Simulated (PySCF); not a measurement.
# CH₆O₂SeSi: core binding energies at several levels of theory

How much do the core binding energies of CH₆O₂SeSi (`CO[Si@@H](O)[SeH]`) depend on the level of theory, and what does each level cost?

Programs: PySCF 2.14.0, with density-fitted response routines of our own. Each step states its level of theory. These are calculated values for one molecule in the gas phase, unless marked as measured. Atoms count from 0, in the outputs and in this text.

## (1) Starting geometry

11 atoms, charge 0, multiplicity 1; geometry from: GFN2-xTB. The atoms were then displaced at random by about 0.01 Å, so the start is not that level's minimum.

Bonds of the start (Å): C0–O1 1.40, O1–Si2 1.60, Si2–O3 1.62, Si2–Se4 2.31, C0–H5 1.06, C0–H6 1.10, C0–H7 1.09, Si2–H8 1.43, O3–H9 0.98, Se4–H10 1.42.

## (2) Optimising the geometry at PBE0-D3(BJ)/def2-SVP

Job settings and geometry (Å):

```
{"job": {"xc": "PBE0", "basis": "def2-SVP", "d3": "d3bj", "grid": 1, "shake": 0.01, "kind": "geom"}, "charge": 0, "multiplicity": 1}
C     -1.524730    -1.024240    -0.756500
O     -0.988540     0.231830    -0.435410
Si     0.523070     0.706780    -0.662660
O      0.803810     2.062140     0.186470
Se     1.885090    -1.015980     0.063820
H     -0.916440    -1.815110    -0.409680
H     -1.656930    -1.091260    -1.841880
H     -2.505030    -1.057730    -0.283420
H      0.891300     1.074820    -1.994430
H      0.446320     2.147070     1.094600
H      3.080200    -0.244150     0.143170
```

Started as:

```sh
$ OMP_NUM_THREADS=1 python probes_run.py task.json out
```

One launch serves the whole session: the jobs run in the order shown.

Standard output:

```text
step   0  E = -2882.16512005  max force = 0.034199
step   1  E = -2882.17289578  max force = 0.007341
step   2  E = -2882.17333935  max force = 0.001256
step   3  E = -2882.17341530  max force = 0.000871
step   4  E = -2882.17356699  max force = 0.002367
step   5  E = -2882.17368021  max force = 0.002402
step   6  E = -2882.17378053  max force = 0.001293
step   7  E = -2882.17385656  max force = 0.000989
step   8  E = -2882.17390095  max force = 0.001218
step   9  E = -2882.17401239  max force = 0.001540
step  10  E = -2882.17404356  max force = 0.001378
step  11  E = -2882.17406802  max force = 0.000676
step  12  E = -2882.17407250  max force = 0.001067
step  13  E = -2882.17407554  max force = 0.001538
step  14  E = -2882.17409228  max force = 0.001210
step  15  E = -2882.17410101  max force = 0.000470
step  16  E = -2882.17409792  max force = 0.000343
step  17  E = -2882.17409602  max force = 0.000219
step  18  E = -2882.17409501  max force = 0.000185
step  19  E = -2882.17409529  max force = 0.000189
optimisation converged
```

It took 3.6 min on 1 thread of Arm Neoverse N1, shared host; peak memory 0.51 GiB.

Relaxation path:

```
step  energy from step 0 (eV)  largest force component (eV/Å)
   0                   0.0000                          1.7586
   1                  -0.2116                          0.3775
   2                  -0.2237                          0.0646
   3                  -0.2257                          0.0448
   4                  -0.2299                          0.1217
   5                  -0.2329                          0.1235
   6                  -0.2357                          0.0665
   7                  -0.2377                          0.0509
   8                  -0.2389                          0.0626
   9                  -0.2420                          0.0792
  10                  -0.2428                          0.0709
  11                  -0.2435                          0.0348
  12                  -0.2436                          0.0549
  13                  -0.2437                          0.0791
  14                  -0.2441                          0.0622
  15                  -0.2444                          0.0242
  16                  -0.2443                          0.0176
  17                  -0.2442                          0.0113
  18                  -0.2442                          0.0095
  19                  -0.2442                          0.0097
```

Close pairs (by a distance rule), those that changed most:

| bond | before (Å) | after (Å) | change (Å) |
| --- | --- | --- | --- |
| Si2–H8 | 1.430 | 1.484 | +0.054 |
| O1–Si2 | 1.601 | 1.651 | +0.051 |
| C0–H5 | 1.056 | 1.105 | +0.048 |
| Se4–H10 | 1.425 | 1.471 | +0.046 |
| Si2–Se4 | 2.313 | 2.285 | -0.028 |
| Si2–O3 | 1.624 | 1.647 | +0.023 |
| O3–H9 | 0.980 | 0.963 | -0.017 |
| C0–H7 | 1.089 | 1.100 | +0.011 |

The end geometry stands in the next job.

```csv
at the end point,value
point group (found at 0.08 Å tolerance),C1
"rotational constants (GHz, main isotopes)","3.095, 1.677, 1.159"
dipole moment (D),0.64
```

## (3) Core holes by ΔSCF: SCAN, X2C

Job settings and geometry (Å):

```
{"job": {"kind": "xps"}, "charge": 0, "multiplicity": 1}
C     -1.503111    -1.124871    -0.655377
O     -0.988746     0.083382    -0.164685
Si     0.462570     0.760756    -0.567531
O      0.612807     2.215318     0.189765
Se     2.026656    -0.758153     0.116946
H     -0.848537    -1.981303    -0.414219
H     -1.640158    -1.098655    -1.751374
H     -2.485498    -1.301525    -0.193105
H      0.582678     1.047157    -2.018695
H      0.709270     2.188307     1.147224
H      3.112449    -0.056711    -0.585113
```

Method: delta-SCF UKS SCAN, pcX-2 on the ionised atom, pcseg-1 elsewhere, spin-free X2C.

Standard output:

```text
ground state, core basis on atom 0 (C), 148 functions
  cycle   1  E = -2905.60169968  |g| = 8.85e-01
  cycle   2  E = -2905.20599693  |g| = 1.66e+00
  cycle   3  E = -2905.75016318  |g| = 1.49e-01
  cycle   4  E = -2905.75511678  |g| = 6.23e-02
  cycle   5  E = -2905.75610138  |g| = 1.93e-02
  cycle   6  E = -2905.75618301  |g| = 7.52e-03
  cycle   7  E = -2905.75619041  |g| = 2.49e-03
  cycle   8  E = -2905.75619290  |g| = 4.44e-04
  E(ground) = -2905.80634859 Eh
hole in C 1s of atom 0
  cycle   1  E = -2894.45491580  |g| = 1.50e+00
  cycle   2  E = -2891.84081756  |g| = 2.40e+00
  cycle   3  E = -2894.49308874  |g| = 1.03e+00
  cycle   4  E = -2894.92706935  |g| = 4.46e-01
  cycle   5  E = -2894.99667490  |g| = 1.39e-01
  cycle   6  E = -2895.00260944  |g| = 5.14e-02
  cycle   7  E = -2895.00405150  |g| = 2.02e-02
  cycle   8  E = -2895.00422666  |g| = 9.34e-03
  cycle   9  E = -2895.00426424  |g| = 3.24e-03
  cycle  10  E = -2895.00427163  |g| = 1.31e-03
  cycle  11  E = -2895.00427371  |g| = 5.30e-04
  cycle  12  E = -2895.00427250  |g| = 2.45e-04
  E(ion) = -2895.05346081 Eh   <S^2> = 0.7714   hole on atom = 1.000   binding energy = 292.601 eV
ground state, core basis on atom 1 (O), 148 functions
  cycle   1  E = -2905.78808080  |g| = 9.99e-02
  cycle   2  E = -2905.78717865  |g| = 8.30e-02
  cycle   3  E = -2905.78782223  |g| = 6.00e-02
  cycle   4  E = -2905.78844621  |g| = 5.70e-03
  cycle   5  E = -2905.78845281  |g| = 1.23e-03
  cycle   6  E = -2905.78845715  |g| = 3.56e-04
  E(ground) = -2905.83633982 Eh
hole in O 1s of atom 1
  cycle   1  E = -2885.17696765  |g| = 2.23e+00
  cycle   2  E = -2882.62063316  |g| = 2.73e+00
  cycle   3  E = -2885.47679660  |g| = 9.61e-01
  cycle   4  E = -2885.97936701  |g| = 2.58e-01
  cycle   5  E = -2885.99759788  |g| = 1.42e-01
  cycle   6  E = -2886.00483663  |g| = 5.92e-02
  cycle   7  E = -2886.00615168  |g| = 1.26e-02
  cycle   8  E = -2886.00621984  |g| = 5.34e-03
  cycle   9  E = -2886.00623402  |g| = 1.40e-03
  cycle  10  E = -2886.00623757  |g| = 4.10e-04
  E(ion) = -2886.05461465 Eh   <S^2> = 0.7620   hole on atom = 1.000   binding energy = 538.288 eV
ground state, core basis on atom 2 (Si), 159 functions
  cycle   1  E = -2905.86441273  |g| = 3.01e-01
  cycle   2  E = -2905.86182067  |g| = 1.54e-01
  cycle   3  E = -2905.86070891  |g| = 1.67e-01
  cycle   4  E = -2905.86586817  |g| = 1.95e-02
  cycle   5  E = -2905.86593380  |g| = 4.49e-03
  cycle   6  E = -2905.86593634  |g| = 7.47e-04
  cycle   7  E = -2905.86593445  |g| = 3.72e-04
  E(ground) = -2905.87437616 Eh
hole in Si 1s of atom 2
  cycle   1  E = -2836.88646510  |g| = 4.35e+00
  cycle   2  E = -2836.28541368  |g| = 2.46e+00
  cycle   3  E = -2837.01148198  |g| = 1.16e+00
  cycle   4  E = -2837.86318379  |g| = 3.74e-01
  cycle   5  E = -2837.93129543  |g| = 1.49e-01
  cycle   6  E = -2837.93713357  |g| = 9.38e-02
  cycle   7  E = -2837.94064313  |g| = 1.93e-02
  cycle   8  E = -2837.94083956  |g| = 6.39e-03
  cycle   9  E = -2837.94085504  |g| = 3.16e-03
  cycle  10  E = -2837.94086016  |g| = 1.02e-03
  cycle  11  E = -2837.94086063  |g| = 2.86e-04
  E(ion) = -2837.95679153 Eh   <S^2> = 0.7522   hole on atom = 1.000   binding energy = 1848.132 eV
hole in Si 2p of atom 2
  cycle   1  E = -2901.55360685  |g| = 1.24e+00
  cycle   2  E = -2900.98574368  |g| = 1.45e+00
  cycle   3  E = -2901.73523661  |g| = 4.64e-01
  cycle   4  E = -2901.87117217  |g| = 1.18e-01
  cycle   5  E = -2901.87677561  |g| = 6.88e-02
  cycle   6  E = -2901.87860772  |g| = 2.56e-02
  cycle   7  E = -2901.87886495  |g| = 4.98e-03
  cycle   8  E = -2901.87887617  |g| = 1.73e-03
  cycle   9  E = -2901.87887794  |g| = 4.29e-04
  E(ion) = -2901.89812074 Eh   <S^2> = 0.7519   hole on atom = 1.003   binding energy = 108.199 eV
  2p3/2 = 108.018 eV   2p1/2 = 108.643 eV
ground state, core basis on atom 3 (O), 148 functions
  cycle   1  E = -2905.78785923  |g| = 1.02e-01
  cycle   2  E = -2905.78704932  |g| = 8.04e-02
  cycle   3  E = -2905.78765687  |g| = 5.90e-02
  cycle   4  E = -2905.78826981  |g| = 6.55e-03
  cycle   5  E = -2905.78828475  |g| = 1.25e-03
  cycle   6  E = -2905.78828444  |g| = 4.17e-04
  E(ground) = -2905.83582420 Eh
hole in O 1s of atom 3
  cycle   1  E = -2885.17291950  |g| = 2.22e+00
  cycle   2  E = -2883.35191862  |g| = 2.53e+00
  cycle   3  E = -2885.69740364  |g| = 6.98e-01
  cycle   4  E = -2885.90545887  |g| = 3.52e-01
  cycle   5  E = -2885.97642100  |g| = 1.43e-01
  cycle   6  E = -2885.98763671  |g| = 5.22e-02
  cycle   7  E = -2885.98857681  |g| = 2.18e-02
  cycle   8  E = -2885.98878885  |g| = 4.76e-03
  cycle   9  E = -2885.98880229  |g| = 1.36e-03
  cycle  10  E = -2885.98880457  |g| = 5.37e-04
  cycle  11  E = -2885.98880208  |g| = 1.26e-04
  E(ion) = -2886.03737895 Eh   <S^2> = 0.7617   hole on atom = 1.000   binding energy = 538.743 eV
```

Run time: 53 s. Hardware: 1 thread of Arm Neoverse N1, shared host; peak memory 0.56 GiB.

The holes in one table. −ε is the ground-state orbital energy:

```
       hole  stands for                   environment  ΔSCF (eV; 2p as the shell's mean)  −ε (eV)   ⟨S²⟩
  C1s on C0          C0     methyl carbon bonded to O                             292.60    275.2  0.771
  O1s on O1          O1        oxygen bonded to C, Si                             538.29    516.9  0.762
Si1s on Si2         Si2  silicon bonded to 2 O, Se, H                            1848.13   1794.8  0.752
Si2p on Si2         Si2  silicon bonded to 2 O, Se, H                             108.23     97.5  0.752
  O1s on O3          O3        oxygen bonded to Si, H                             538.74    517.0  0.762
```

With the spin-orbit splitting: Si2 2p3/2 108.02, 2p1/2 108.64 eV. The table gives each 2p level as the mean over the whole 2p shell (two parts 2p3/2, one part 2p1/2), which differs a little from the single hole in the log.

## (4) Core-electron binding energies: B3LYP, X2C

Settings changed since step 3:

```diff
@@ -1,2 +1,2 @@
-{"job": {"kind": "xps"}, "charge": 0, "multiplicity": 1}
+{"job": {"kind": "xps", "xc": "B3LYP"}, "charge": 0, "multiplicity": 1}
 C     -1.503111    -1.124871    -0.655377
```

Method: delta-SCF UKS B3LYP, pcX-2 on the ionised atom, pcseg-1 elsewhere, spin-free X2C.

Standard output:

```text
ground state, core basis on atom 0 (C), 148 functions
  cycle   1  E = -2905.62403489  |g| = 9.05e-01
  cycle   2  E = -2905.31946808  |g| = 1.55e+00
  cycle   3  E = -2905.77916002  |g| = 1.06e-01
  cycle   4  E = -2905.78162587  |g| = 4.52e-02
  cycle   5  E = -2905.78218158  |g| = 1.21e-02
  cycle   6  E = -2905.78220770  |g| = 4.88e-03
  cycle   7  E = -2905.78221407  |g| = 9.92e-04
  cycle   8  E = -2905.78221488  |g| = 1.56e-04
  E(ground) = -2905.78545198 Eh
hole in C 1s of atom 0
  cycle   1  E = -2894.48378850  |g| = 1.50e+00
  cycle   2  E = -2891.99874139  |g| = 2.37e+00
  cycle   3  E = -2894.63089241  |g| = 9.12e-01
  cycle   4  E = -2894.96494813  |g| = 3.98e-01
  cycle   5  E = -2895.02233605  |g| = 1.08e-01
  cycle   6  E = -2895.02628606  |g| = 3.40e-02
  cycle   7  E = -2895.02690540  |g| = 1.19e-02
  cycle   8  E = -2895.02696976  |g| = 4.20e-03
  cycle   9  E = -2895.02697648  |g| = 1.38e-03
  cycle  10  E = -2895.02697825  |g| = 5.00e-04
  E(ion) = -2895.03026641 Eh   <S^2> = 0.7608   hole on atom = 1.000   binding energy = 292.664 eV
ground state, core basis on atom 1 (O), 148 functions
  cycle   1  E = -2905.81276128  |g| = 6.94e-02
  cycle   2  E = -2905.81247768  |g| = 5.15e-02
  cycle   3  E = -2905.81271631  |g| = 3.59e-02
  cycle   4  E = -2905.81293415  |g| = 2.48e-03
  cycle   5  E = -2905.81293296  |g| = 6.83e-04
  cycle   6  E = -2905.81293241  |g| = 1.52e-04
  E(ground) = -2905.81610295 Eh
hole in O 1s of atom 1
  cycle   1  E = -2885.21703451  |g| = 2.24e+00
  cycle   2  E = -2884.76552975  |g| = 2.22e+00
  cycle   3  E = -2885.99558690  |g| = 3.60e-01
  cycle   4  E = -2886.02322413  |g| = 2.01e-01
  cycle   5  E = -2886.03972495  |g| = 5.15e-02
  cycle   6  E = -2886.04057628  |g| = 1.43e-02
  cycle   7  E = -2886.04070164  |g| = 2.34e-03
  cycle   8  E = -2886.04070492  |g| = 7.00e-04
  cycle   9  E = -2886.04070538  |g| = 2.32e-04
  E(ion) = -2886.04399504 Eh   <S^2> = 0.7569   hole on atom = 1.000   binding energy = 538.026 eV
ground state, core basis on atom 2 (Si), 159 functions
  cycle   1  E = -2905.86315352  |g| = 1.77e-01
  cycle   2  E = -2905.86250653  |g| = 9.74e-02
  cycle   3  E = -2905.86303434  |g| = 7.48e-02
  cycle   4  E = -2905.86403874  |g| = 1.33e-02
  cycle   5  E = -2905.86406733  |g| = 2.50e-03
  cycle   6  E = -2905.86406912  |g| = 3.55e-04
  E(ground) = -2905.86728405 Eh
hole in Si 1s of atom 2
  cycle   1  E = -2836.92265367  |g| = 4.39e+00
  cycle   2  E = -2836.75354653  |g| = 2.27e+00
  cycle   3  E = -2837.39696924  |g| = 9.79e-01
  cycle   4  E = -2837.93569227  |g| = 3.32e-01
  cycle   5  E = -2837.99040967  |g| = 1.11e-01
  cycle   6  E = -2837.99439913  |g| = 4.82e-02
  cycle   7  E = -2837.99539424  |g| = 8.85e-03
  cycle   8  E = -2837.99543240  |g| = 3.04e-03
  cycle   9  E = -2837.99543522  |g| = 9.43e-04
  cycle  10  E = -2837.99543502  |g| = 2.42e-04
  E(ion) = -2837.99860764 Eh   <S^2> = 0.7517   hole on atom = 1.000   binding energy = 1846.801 eV
hole in Si 2p of atom 2
  cycle   1  E = -2901.55742871  |g| = 1.24e+00
  cycle   2  E = -2901.25634976  |g| = 1.27e+00
  cycle   3  E = -2901.80650906  |g| = 3.58e-01
  cycle   4  E = -2901.88258153  |g| = 8.74e-02
  cycle   5  E = -2901.88514961  |g| = 5.05e-02
  cycle   6  E = -2901.88621689  |g| = 1.03e-02
  cycle   7  E = -2901.88626465  |g| = 2.06e-03
  cycle   8  E = -2901.88626686  |g| = 9.95e-04
  cycle   9  E = -2901.88626785  |g| = 3.85e-04
  E(ion) = -2901.88941737 Eh   <S^2> = 0.7525   hole on atom = 1.002   binding energy = 108.243 eV
  2p3/2 = 108.007 eV   2p1/2 = 108.628 eV
ground state, core basis on atom 3 (O), 148 functions
  cycle   1  E = -2905.81285856  |g| = 7.05e-02
  cycle   2  E = -2905.81265126  |g| = 4.63e-02
  cycle   3  E = -2905.81284931  |g| = 3.50e-02
  cycle   4  E = -2905.81306581  |g| = 4.62e-03
  cycle   5  E = -2905.81307199  |g| = 5.59e-04
  cycle   6  E = -2905.81307178  |g| = 1.68e-04
  E(ground) = -2905.81609325 Eh
hole in O 1s of atom 3
  cycle   1  E = -2885.21301097  |g| = 2.23e+00
  cycle   2  E = -2884.03474552  |g| = 2.42e+00
  cycle   3  E = -2885.86100670  |g| = 5.21e-01
  cycle   4  E = -2885.96946837  |g| = 2.79e-01
  cycle   5  E = -2886.01908153  |g| = 7.96e-02
  cycle   6  E = -2886.02235696  |g| = 2.85e-02
  cycle   7  E = -2886.02264195  |g| = 1.11e-02
  cycle   8  E = -2886.02269580  |g| = 2.27e-03
  cycle   9  E = -2886.02269913  |g| = 5.64e-04
  cycle  10  E = -2886.02269990  |g| = 2.37e-04
  E(ion) = -2886.02576852 Eh   <S^2> = 0.7568   hole on atom = 1.000   binding energy = 538.522 eV
```

Wall time 83 s (1 thread of Arm Neoverse N1, shared host); peak memory 0.7 GiB.

The holes in one table. −ε is the ground-state orbital energy:

```csv
hole,stands for,environment,ΔSCF (eV; 2p as the shell's mean),−ε (eV),⟨S²⟩
C1s on C0,C0,methyl carbon bonded to O,292.66,278.5,0.761
O1s on O1,O1,"oxygen bonded to C, Si",538.03,521.0,0.757
Si1s on Si2,Si2,"silicon bonded to 2 O, Se, H",1846.80,1804.4,0.752
Si2p on Si2,Si2,"silicon bonded to 2 O, Se, H",108.21,100.1,0.753
O1s on O3,O3,"oxygen bonded to Si, H",538.52,521.2,0.757
```

With the spin-orbit splitting: Si2 2p3/2 108.01, 2p1/2 108.63 eV. The table gives each 2p level as the mean over the whole 2p shell (two parts 2p3/2, one part 2p1/2), which differs a little from the single hole in the log.

## (5) Core holes by ΔSCF: PBE0, X2C

Settings changed since step 4:

```diff
@@ -1,2 +1,2 @@
-{"job": {"kind": "xps", "xc": "B3LYP"}, "charge": 0, "multiplicity": 1}
+{"job": {"kind": "xps", "xc": "PBE0"}, "charge": 0, "multiplicity": 1}
 C     -1.503111    -1.124871    -0.655377
```

Method: delta-SCF UKS PBE0, pcX-2 on the ionised atom, pcseg-1 elsewhere, spin-free X2C.

Standard output:

```text
ground state, core basis on atom 0 (C), 148 functions
  cycle   1  E = -2904.96579899  |g| = 8.20e-01
  cycle   2  E = -2904.78087985  |g| = 1.28e+00
  cycle   3  E = -2905.09511852  |g| = 8.64e-02
  cycle   4  E = -2905.09673109  |g| = 3.37e-02
  cycle   5  E = -2905.09703876  |g| = 9.38e-03
  cycle   6  E = -2905.09705508  |g| = 3.66e-03
  cycle   7  E = -2905.09705638  |g| = 6.86e-04
  cycle   8  E = -2905.09705785  |g| = 1.26e-04
  E(ground) = -2905.09962553 Eh
hole in C 1s of atom 0
  cycle   1  E = -2893.82164624  |g| = 1.50e+00
  cycle   2  E = -2891.52248838  |g| = 2.26e+00
  cycle   3  E = -2893.99019282  |g| = 8.80e-01
  cycle   4  E = -2894.30954542  |g| = 3.66e-01
  cycle   5  E = -2894.35941457  |g| = 1.03e-01
  cycle   6  E = -2894.36323507  |g| = 2.81e-02
  cycle   7  E = -2894.36364414  |g| = 1.06e-02
  cycle   8  E = -2894.36369443  |g| = 3.85e-03
  cycle   9  E = -2894.36370205  |g| = 1.36e-03
  cycle  10  E = -2894.36370401  |g| = 5.59e-04
  cycle  11  E = -2894.36370557  |g| = 1.90e-04
  E(ion) = -2894.36628835 Eh   <S^2> = 0.7644   hole on atom = 1.000   binding energy = 292.069 eV
ground state, core basis on atom 1 (O), 148 functions
  cycle   1  E = -2905.12837121  |g| = 9.21e-02
  cycle   2  E = -2905.12817210  |g| = 4.64e-02
  cycle   3  E = -2905.12820308  |g| = 4.52e-02
  cycle   4  E = -2905.12854836  |g| = 2.65e-03
  cycle   5  E = -2905.12854807  |g| = 5.68e-04
  cycle   6  E = -2905.12854977  |g| = 1.43e-04
  E(ground) = -2905.13104742 Eh
hole in O 1s of atom 1
  cycle   1  E = -2884.54588499  |g| = 2.24e+00
  cycle   2  E = -2884.24844770  |g| = 2.10e+00
  cycle   3  E = -2885.33663203  |g| = 3.28e-01
  cycle   4  E = -2885.36166682  |g| = 1.63e-01
  cycle   5  E = -2885.37225971  |g| = 4.18e-02
  cycle   6  E = -2885.37284036  |g| = 1.02e-02
  cycle   7  E = -2885.37290372  |g| = 2.02e-03
  cycle   8  E = -2885.37290595  |g| = 6.99e-04
  cycle   9  E = -2885.37290674  |g| = 2.61e-04
  E(ion) = -2885.37547731 Eh   <S^2> = 0.7581   hole on atom = 1.000   binding energy = 537.576 eV
ground state, core basis on atom 2 (Si), 159 functions
  cycle   1  E = -2905.17794711  |g| = 2.20e-01
  cycle   2  E = -2905.17722301  |g| = 9.83e-02
  cycle   3  E = -2905.17736578  |g| = 9.11e-02
  cycle   4  E = -2905.17887894  |g| = 1.03e-02
  cycle   5  E = -2905.17889940  |g| = 1.81e-03
  cycle   6  E = -2905.17889857  |g| = 2.97e-04
  E(ground) = -2905.18136588 Eh
hole in Si 1s of atom 2
  cycle   1  E = -2836.26766067  |g| = 4.39e+00
  cycle   2  E = -2836.32125479  |g| = 2.10e+00
  cycle   3  E = -2836.87786160  |g| = 8.75e-01
  cycle   4  E = -2837.29923414  |g| = 2.77e-01
  cycle   5  E = -2837.33701138  |g| = 8.73e-02
  cycle   6  E = -2837.33963959  |g| = 3.35e-02
  cycle   7  E = -2837.34014313  |g| = 5.98e-03
  cycle   8  E = -2837.34015681  |g| = 2.17e-03
  cycle   9  E = -2837.34015899  |g| = 6.69e-04
  cycle  10  E = -2837.34016051  |g| = 1.76e-04
  E(ion) = -2837.34258358 Eh   <S^2> = 0.7518   hole on atom = 1.000   binding energy = 1845.987 eV
hole in Si 2p of atom 2
  cycle   1  E = -2900.88639222  |g| = 1.23e+00
  cycle   2  E = -2900.69433612  |g| = 1.16e+00
  cycle   3  E = -2901.14918394  |g| = 3.26e-01
  cycle   4  E = -2901.21146565  |g| = 7.15e-02
  cycle   5  E = -2901.21311583  |g| = 4.17e-02
  cycle   6  E = -2901.21385421  |g| = 7.50e-03
  cycle   7  E = -2901.21388305  |g| = 1.68e-03
  cycle   8  E = -2901.21388243  |g| = 8.74e-04
  cycle   9  E = -2901.21388261  |g| = 3.35e-04
  E(ion) = -2901.21635041 Eh   <S^2> = 0.7525   hole on atom = 1.003   binding energy = 107.894 eV
  2p3/2 = 107.717 eV   2p1/2 = 108.335 eV
ground state, core basis on atom 3 (O), 148 functions
  cycle   1  E = -2905.12819514  |g| = 9.21e-02
  cycle   2  E = -2905.12806746  |g| = 3.95e-02
  cycle   3  E = -2905.12805412  |g| = 4.18e-02
  cycle   4  E = -2905.12836265  |g| = 3.18e-03
  cycle   5  E = -2905.12836571  |g| = 4.75e-04
  E(ground) = -2905.13071273 Eh
hole in O 1s of atom 3
  cycle   1  E = -2884.54335953  |g| = 2.23e+00
  cycle   2  E = -2883.99043742  |g| = 2.16e+00
  cycle   3  E = -2885.26929560  |g| = 4.08e-01
  cycle   4  E = -2885.32638232  |g| = 2.08e-01
  cycle   5  E = -2885.35518643  |g| = 4.59e-02
  cycle   6  E = -2885.35629407  |g| = 1.36e-02
  cycle   7  E = -2885.35636647  |g| = 6.03e-03
  cycle   8  E = -2885.35637979  |g| = 1.61e-03
  cycle   9  E = -2885.35638254  |g| = 4.38e-04
  E(ion) = -2885.35880686 Eh   <S^2> = 0.7579   hole on atom = 1.000   binding energy = 538.021 eV
```

Run time: 81 s. Hardware: 1 thread of Arm Neoverse N1, shared host; peak memory 0.61 GiB.

The holes in one table. −ε is the ground-state orbital energy:

```csv
hole,stands for,environment,ΔSCF (eV; 2p as the shell's mean),−ε (eV),⟨S²⟩
C1s on C0,C0,methyl carbon bonded to O,292.07,279.8,0.764
O1s on O1,O1,"oxygen bonded to C, Si",537.58,523.3,0.758
Si1s on Si2,Si2,"silicon bonded to 2 O, Se, H",1845.99,1808.1,0.752
Si2p on Si2,Si2,"silicon bonded to 2 O, Se, H",107.92,100.8,0.752
O1s on O3,O3,"oxygen bonded to Si, H",538.02,523.3,0.758
```

With the spin-orbit splitting: Si2 2p3/2 107.72, 2p1/2 108.34 eV. The table gives each 2p level as the mean over the whole 2p shell (two parts 2p3/2, one part 2p1/2), which differs a little from the single hole in the log.

[end of part 1 of 3]
